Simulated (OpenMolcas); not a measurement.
# F: a chain of runs

Aim: a series of 9 runs (ROHF/6-31G*, CASSCF(7,4)/6-31G*, CASPT2(7,4)/6-31G*, CASPT2[IPEA 0](7,4)/6-31G*, SC-NEVPT2(7,4)/6-31G*, PC-NEVPT2(7,4)/6-31G*, MC-PDFT[tPBE](7,4)/6-31G*, MC-PDFT[ftPBE](7,4)/6-31G*, and more) of F. 

The results are computed with OpenMolcas 26.06.

88 further runs of the same task are left out: 88 set aside as unsound or not needed.

## (1) A single-point energy at ROHF/6-31G(d) (spherical functions) (run 1)

Input file step1.inp:

```
>>> EXPORT MOLCAS_PRINT=2

&GATEWAY
  BASLIB=$CurrDir
  BASISSET
  F.6-31Gs....
  F1 0.000000 0.000000 0.000000 angstrom
  End of Basis

&SEWARD

&SCF
  UHF
  SPIN=2
  PRORBITALS=0

&RASSCF
  FILEORB=$Project.UnaOrb
  SPIN=2
  NACTEL=1 0 0
  INACTIVE=4
  RAS2=1
  OUTORBITALS=Canonical
  ORBLISTING=Nothing
```

The basis set 6-31G* is read from a file made from the Basis Set Exchange's data (not shown).

Command:

```bash
$ export MOLCAS_MEM=1860
$ pymolcas step1.inp > step1.log
```

The log of the run:

```text
--- Start Module: gateway ---
[...]
--- Stop Module: gateway /rc=_RC_ALL_IS_WELL_ ---
[...]
      Basis functions           14
[...]
--- Start Module: scf ---
[...]
       Convergence after   9 Iterations
[...]
::    Total SCF energy                                -99.3634120219
[...]
      Total spin, S                                     0.5013122723
[...]
--- Stop Module: scf /rc=_RC_ALL_IS_WELL_ ---
--- Start Module: rasscf ---
[...]
      Number of active orbitals                  1
[...]
      Spin quantum number                      0.5
[...]
      Active orbitals                            1
[...]
      Number of CSFs                             1
[...]
      Number of root(s) required                 1
[...]
      Convergence after  5 iterations
[...]
      printout of CI-coefficients larger than  0.05 for root  1
      energy=     -99.360261
      conf/sym  1     Coeff  Weight
             1  u   1.00000 1.00000
      Natural orbitals and occupation numbers for root  1
      sym 1:   1.000000
      ************************************************************************************************************************
      *                                                    Final results                                                     *
[...]
::    RASSCF root number  1 Total energy:    -99.36026111
[...]
      Total electronic charge=    9.000000
      Total            charge=   -0.000000
[...]
      Dipole Moment (debye):
      Origin of the operator (angstrom)=    0.0000    0.0000    0.0000
                   X=  3.6818E-16               Y=  9.2770E-16               Z=  6.3946E-16           Total=  1.1854E-15
      Quadrupole Moment (debye*angstrom):
[...]
--- Stop Module: rasscf /rc=_RC_ALL_IS_WELL_ ---
[...]
```

Wall time 3.3 s (1 thread of AMD EPYC 7R43 (Zen 3), shared host); peak memory 0.37 GiB.

## (2) The F atom: a single-point energy at CASSCF(7,4)/6-31G(d) (spherical functions) (run 2)

Input file step2.input:

```
* F CASSCF

&GATEWAY
  BASLIB = $CurrDir
  BASISSET
  F.6-31Gs....
  F1 0.000000 0.000000 0.000000 angstrom
  End of Basis

&SEWARD

&RASSCF
  FILEORB = $CurrDir/step1.RasOrb
  SPIN = 2
  NACTEL = 7 0 0
  INACTIVE = 1
  RAS2 = 4
  ORBLISTING = Nothing
  ORBAPPEAR = Compact
```

The basis set 6-31G* is read from a file made from the Basis Set Exchange's data (not shown).

Run the same way, it converges to -99.36026 Eh (log not shown).

Runs 3 to 4 aren't shown in full; the table further down has their settings and results.

## (3) The F atom: a single-point energy at SC-NEVPT2(7,4)/6-31G(d) (spherical functions) (run 5)

Input file step5.input:

```
&GATEWAY
BasLib = $CurrDir
BasisSet
F.6-31Gs....
F1 0.000000 0.000000 0.000000 angstrom
End of Basis
&SEWARD
&RASSCF
FileOrb = $CurrDir/step2.RasOrb
Spin = 2
Nactel = 7 0 0
Inactive = 1
Ras2 = 4
OrbListing = Nothing
OrbAppear = Compact
&CASPT2
SC-NEVPT2
Frozen = 1
```

The basis set 6-31G* is read from a file made from the Basis Set Exchange's data (not shown).

Run the same way, it converges to -99.46954 Eh (log not shown).

Runs 6 to 8 aren't shown in full; the table further down has their settings and results.

## (4) The F atom: a single-point energy at MRCI(7,4)/6-31G(d) (spherical functions) (run 9)

Input file step9.inp:

```
>>> EXPORT MOLCAS_PRINT=2
&GATEWAY
BASLIB
$CurrDir
BASISSET
F.6-31Gs....
F1 0.000000 0.000000 0.000000 angstrom
End of Basis
&SEWARD
&RASSCF
FILEORB
$CurrDir/step2.RasOrb
SPIN
2
NACTEL
7 0 0
INACTIVE
1
RAS2
4
ORBLISTING
Nothing
ORBAPPEAR
Compact
&MOTRA
LUMORB
FROZEN
1
&GUGA
ELECTRONS
7
SPIN
2
INACTIVE
0
ACTIVE
4
CIALL
1
&MRCI
SDCI
```

The basis set 6-31G* is read from a file made from the Basis Set Exchange's data (not shown).

Run the same way, it converges to -99.49308 Eh (log not shown).

## (5) Overview of the runs

```csv
run,level,active rule,inactive,energy (Eh),dipole moment (D) of the reference,wall time
1,ROHF/6-31G* (spherical functions),–,–,-99.360261,0.00,3.3 s
2,"CASSCF(7,4)/6-31G* (spherical functions)",full valence,1,-99.360261,0.00,2.3 s
3,"CASPT2(7,4)/6-31G* (spherical functions)",full valence,1,-99.487836,0.00,2.5 s
4,"CASPT2[IPEA 0](7,4)/6-31G* (spherical functions)",full valence,1,-99.489791,0.00,2.6 s
5,"SC-NEVPT2(7,4)/6-31G* (spherical functions)",full valence,1,-99.469539,0.00,2.6 s
6,"PC-NEVPT2(7,4)/6-31G* (spherical functions)",full valence,1,-99.469854,0.00,2.6 s
7,"MC-PDFT[tPBE](7,4)/6-31G* (spherical functions)",full valence,1,-99.603299,0.00,2.8 s
8,"MC-PDFT[ftPBE](7,4)/6-31G* (spherical functions)",full valence,1,-99.634097,0.00,2.8 s
9,"MRCI(7,4)/6-31G* (spherical functions)",full valence,1,-99.493076,0.00,2.7 s
```

## (6) Outcome

| quantity | value |
| --- | --- |
| F atom, run 9: total energy | -99.49308 Eh |
| F atom, run 9: dipole moment (CASSCF density) | 0.00 D |

What this shows: Below the ROHF energy at the same shape and in the same basis (6-31G*): CASSCF(7,4) +0.0 mEh; CASPT2(7,4) -127.6 mEh; CASPT2[IPEA 0](7,4) -129.5 mEh; SC-NEVPT2(7,4) -109.3 mEh; PC-NEVPT2(7,4) -109.6 mEh; MRCI(7,4) -132.8 mEh. Active-space methods hold only the correlation inside their space unless a perturbation or CI step follows. All runs together took 24 s, the longest 3.3 s.
